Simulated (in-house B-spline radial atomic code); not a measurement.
**Rg⁷⁴⁺: ionisation energy by several methods**

How far do functionals differ on the ionisation energy of Rg⁷⁴⁺? Each run solves Rg⁷⁴⁺ and then the next ion ([Ar] 3d10 4s2 4p6).

Method: scalar-relativistic (X2C), several functionals, spin-polarised; spherical all-electron atom at the radial basis limit. Code: in-house B-spline radial atomic code version 1.

### 1 The atom as given

* element: roentgenium (Z = 111)
* charge: +74
* electrons: 37
* configuration: [Kr] 4d1
* nucleus: Fermi, rms radius 6.052 fm

Outer shells as boxes (Hund's rule):

[Kr] 4d1
```
[Kr] core
4d [↑ ][  ][  ][  ][  ]
```

Where spins are not typed, each open shell is filled with up spins first.

The configuration is taken from the isoelectronic series, and need not be the lowest at this charge.

### 2 revTPSS

Settings, as recorded:

```ini
Z = 111
electrons = 37.0
configuration = [Kr] 4d1
hamiltonian = x2c
method = revtpss,revtpss
spin_polarised = True
nucleus = fermi
rms_radius = 6.0522139476378785
mass_number = 282
atomic_mass = 282.169343
speed_of_light = 137.035999084
```

Results of the run (chosen fields of its result record, rounded):

```text
{
  "status": "converged",
  "scf [iteration, energy, orbital gradient]": [
    [1, -40766.4436423, 0.169],
    [2, -40766.4505662, 0.00181],
    [3, -40766.4505691, 0.000767],
    [4, -40766.4505696, 0.00033],
    [5, -40766.4505698, 4.95e-05],
    [6, -40766.4505698, 2.58e-05],
    [7, -40766.4505698, 1.4e-05],
    [8, -40766.4505698, 2.12e-06],
    [9, -40766.4505698, 4.65e-07]
  ],
  "energy [hartree]": {"total": -40766.4505698, "kinetic": 59596.4295344, "nuclear": -106137.364848, "coulomb": 6266.80962707, "xc": -492.324883166},
  "orbitals [hartree, bohr; first row names the columns]": [
    ["name", "occ", "eps", "<r>", "<r^2>", "<1/r>", "r_max"],
    ["1s up", 1.0, -7033.0116, 0.0089279, 0.00012131, 227.49, 0.0042489],
    ["1s down", 1.0, -7033.0112, 0.0089279, 0.00012131, 227.49, 0.0042489],
    ["2s up", 1.0, -1569.3057, 0.040596, 0.0020336, 56.882, 0.034616],
    ["2s down", 1.0, -1569.2428, 0.040595, 0.0020334, 56.885, 0.034615],
    ["2p up", 3.0, -1249.3118, 0.040759, 0.0020651, 32.487, 0.030958],
    ["2p down", 3.0, -1249.2469, 0.040758, 0.002065, 32.488, 0.030956],
    ["3s up", 1.0, -546.47277, 0.10709, 0.013301, 19.336, 0.10049],
    ["3s down", 1.0, -546.44478, 0.10709, 0.0133, 19.335, 0.10049],
    ["3p up", 3.0, -459.53354, 0.11464, 0.015374, 12.977, 0.10706],
    ["3p down", 3.0, -459.49746, 0.11463, 0.01537, 12.977, 0.10706],
    ["3d up", 5.0, -400.56056, 0.10674, 0.013249, 11.173, 0.088992],
    ["3d down", 5.0, -400.48922, 0.10673, 0.013247, 11.173, 0.089007],
    ["4s up", 1.0, -261.3382, 0.21612, 0.052906, 8.7188, 0.21451],
    ["4s down", 1.0, -261.11346, 0.21611, 0.052904, 8.7203, 0.21449],
    ["4p up", 3.0, -229.53741, 0.23288, 0.061761, 6.4846, 0.23242],
    ["4p down", 3.0, -229.31086, 0.23291, 0.061779, 6.4835, 0.23241],
    ["4d up", 1.0, -206.16691, 0.23339, 0.062513, 5.7499, 0.23056]
  ],
  "sum_r [bohr^k]": {"-1": 1054.023, "1": 4.375942, "2": 0.8069587},
  "ionisation_energy [hartree]": 207.939296
}
```

Wall time 0.2 s (1 thread, shared host).

The run also solves the next ion with the same method; the record keeps the difference, ionisation_energy. Meta-GGA runs start from a PBE run whose iterations are not counted.

### 3 OLYP

Changes to the settings of step 2:

```diff
@@ -4,3 +4,3 @@
 hamiltonian = x2c
-method = revtpss,revtpss
+method = optx,lyp
 spin_polarised = True
```

From the record:

```text
{
  "status": "converged",
  "scf [iteration, energy, orbital gradient]": [
    [1, -40585.7373854, 17.3],
    [2, -40774.7055655, 2.19],
    [3, -40777.8604501, 0.941],
    [4, -40778.4461646, 0.404],
    [5, -40778.5753302, 0.0562],
    [6, -40778.5781219, 0.000333],
    [7, -40778.578122, 1.77e-06],
    [8, -40778.578122, 1.67e-08]
  ],
  "energy [hartree]": {"total": -40778.578122, "kinetic": 59627.3105716, "nuclear": -106170.485325, "coulomb": 6269.19947282, "xc": -504.602841328},
  "orbitals [hartree, bohr; first row names the columns]": [
    ["name", "occ", "eps", "<r>"],
    ["1s up", 1.0, -7029.3212, 0.0089307],
    ["1s down", 1.0, -7029.3199, 0.0089306],
    ["2s up", 1.0, -1569.4564, 0.040602],
    ["2s down", 1.0, -1569.3775, 0.040601],
    ["2p up", 3.0, -1249.8331, 0.040759],
    ["2p down", 3.0, -1249.7594, 0.040757],
    ["3s up", 1.0, -546.59898, 0.10709],
    ["3s down", 1.0, -546.55502, 0.10708],
    ["3p up", 3.0, -459.77303, 0.11463],
    ["3p down", 3.0, -459.72368, 0.11461],
    ["3d up", 5.0, -400.96498, 0.10668],
    ["3d down", 5.0, -400.89039, 0.10667],
    ["4s up", 1.0, -261.4732, 0.21593],
    ["4s down", 1.0, -261.23769, 0.21591],
    ["4p up", 3.0, -229.68157, 0.23272],
    ["4p down", 3.0, -229.44458, 0.23273],
    ["4d up", 1.0, -206.40909, 0.23317]
  ],
  "sum_r [bohr^k]": {"-1": 1054.407, "1": 4.373606, "2": 0.8059921},
  "ionisation_energy [hartree]": 208.182397
}
```

It took 0.11 s on 1 thread, shared host.

### 4 PW91

Changes to the settings of step 3:

```diff
@@ -4,3 +4,3 @@
 hamiltonian = x2c
-method = optx,lyp
+method = pw91,pw91
 spin_polarised = True
```

From the record:

```text
{
  "status": "converged",
  "scf [iteration, energy, orbital gradient]": [
    [1, -40582.5958828, 17.2],
    [2, -40770.591734, 2.2],
    [3, -40773.7746413, 0.943],
    [4, -40774.3642224, 0.404],
    [5, -40774.493777, 0.0568],
    [6, -40774.4966251, 0.000346],
    [7, -40774.4966252, 1.26e-06],
    [8, -40774.4966252, 1.61e-08]
  ],
  "energy [hartree]": {"total": -40774.4966252, "kinetic": 59624.6179381, "nuclear": -106166.348406, "coulomb": 6267.68815045, "xc": -500.454307328},
  "orbitals [hartree, bohr; first row names the columns]": [
    ["name", "occ", "eps", "<r>"],
    ["1s up", 1.0, -7030.9155, 0.0089289],
    ["1s down", 1.0, -7030.9145, 0.0089289],
    ["2s up", 1.0, -1569.0613, 0.040599],
    ["2s down", 1.0, -1568.9871, 0.040598],
    ["2p up", 3.0, -1249.3519, 0.040756],
    ["2p down", 3.0, -1249.2827, 0.040755],
    ["3s up", 1.0, -546.30109, 0.1071],
    ["3s down", 1.0, -546.25789, 0.1071],
    ["3p up", 3.0, -459.48298, 0.11465],
    ["3p down", 3.0, -459.4361, 0.11464],
    ["3d up", 5.0, -400.60591, 0.10672],
    ["3d down", 5.0, -400.53605, 0.10672],
    ["4s up", 1.0, -261.27614, 0.21599],
    ["4s down", 1.0, -261.06576, 0.21597],
    ["4p up", 3.0, -229.49259, 0.23285],
    ["4p down", 3.0, -229.28171, 0.23288],
    ["4d up", 1.0, -206.21155, 0.23335]
  ],
  "sum_r [bohr^k]": {"-1": 1054.368, "1": 4.37538, "2": 0.8067952},
  "ionisation_energy [hartree]": 207.993123
}
```

Run time: 0.11 s. Hardware: 1 thread, shared host.

### 5 SCAN

Changes to the settings of step 4:

```diff
@@ -4,3 +4,3 @@
 hamiltonian = x2c
-method = pw91,pw91
+method = scan,scan
 spin_polarised = True
```

From the record:

```text
{
  "status": "converged",
  "scf [iteration, energy, orbital gradient]": [
    [1, -40770.4562956, 0.43],
    [2, -40770.4750009, 0.00158],
    [3, -40770.4750013, 0.00078],
    [4, -40770.4750014, 0.000384],
    [5, -40770.4750015, 8.92e-06],
    [6, -40770.4750015, 2.26e-07]
  ],
  "energy [hartree]": {"total": -40770.4750014, "kinetic": 59598.6046371, "nuclear": -106139.981503, "coulomb": 6267.29784004, "xc": -496.395975873},
  "orbitals [hartree, bohr; first row names the columns]": [
    ["name", "occ", "eps", "<r>"],
    ["1s up", 1.0, -7036.0123, 0.0089306],
    ["1s down", 1.0, -7036.0098, 0.0089306],
    ["2s up", 1.0, -1571.6598, 0.040591],
    ["2s down", 1.0, -1571.5796, 0.04059],
    ["2p up", 3.0, -1251.1906, 0.040758],
    ["2p down", 3.0, -1251.1112, 0.040756],
    ["3s up", 1.0, -547.69699, 0.10705],
    ["3s down", 1.0, -547.65491, 0.10705],
    ["3p up", 3.0, -460.41751, 0.11458],
    ["3p down", 3.0, -460.36948, 0.11457],
    ["3d up", 5.0, -401.09949, 0.10674],
    ["3d down", 5.0, -401.01434, 0.10673],
    ["4s up", 1.0, -261.64474, 0.21625],
    ["4s down", 1.0, -261.35966, 0.21624],
    ["4p up", 3.0, -229.72234, 0.2329],
    ["4p down", 3.0, -229.43597, 0.23292],
    ["4d up", 1.0, -206.11496, 0.23342]
  ],
  "sum_r [bohr^k]": {"-1": 1054.022, "1": 4.375854, "2": 0.8069801},
  "ionisation_energy [hartree]": 207.858143
}
```

Wall time 0.19 s (1 thread, shared host).

### 6 Results

| method | rung | total energy (hartree) | ΔSCF (eV) | −ε highest (eV) |
| --- | --- | --- | --- | --- |
| OLYP | GGA | -40778.5781 | 5664.93 | 5616.68 (4d up) |
| PW91 | GGA | -40774.4966 | 5659.78 | 5611.30 (4d up) |
| revTPSS | meta-GGA | -40766.4506 | 5658.32 | 5610.09 (4d up) |
| SCAN | meta-GGA | -40770.4750 | 5656.11 | 5608.67 (4d up) |

**Reading.** For the ionisation energy the methods span 8.82 eV, from SCAN (5656.11 eV) to OLYP (5664.93 eV), which is 0.16 % of the mean. No tabulated value is at hand. Relativistic terms that a run leaves out are large in so heavy an atom.

Members of this set that are not shown: 3 used exact exchange with fractional occupations of an open shell, which is unsound here.

What each method cost (CPU seconds, one thread, shared host; runs marked * also made radial tables):

| method | CPU time |
| --- | --- |
| OLYP | 0.11 s |
| PW91 | 0.11 s |
| SCAN | 0.19 s |
| revTPSS | 0.2 s |
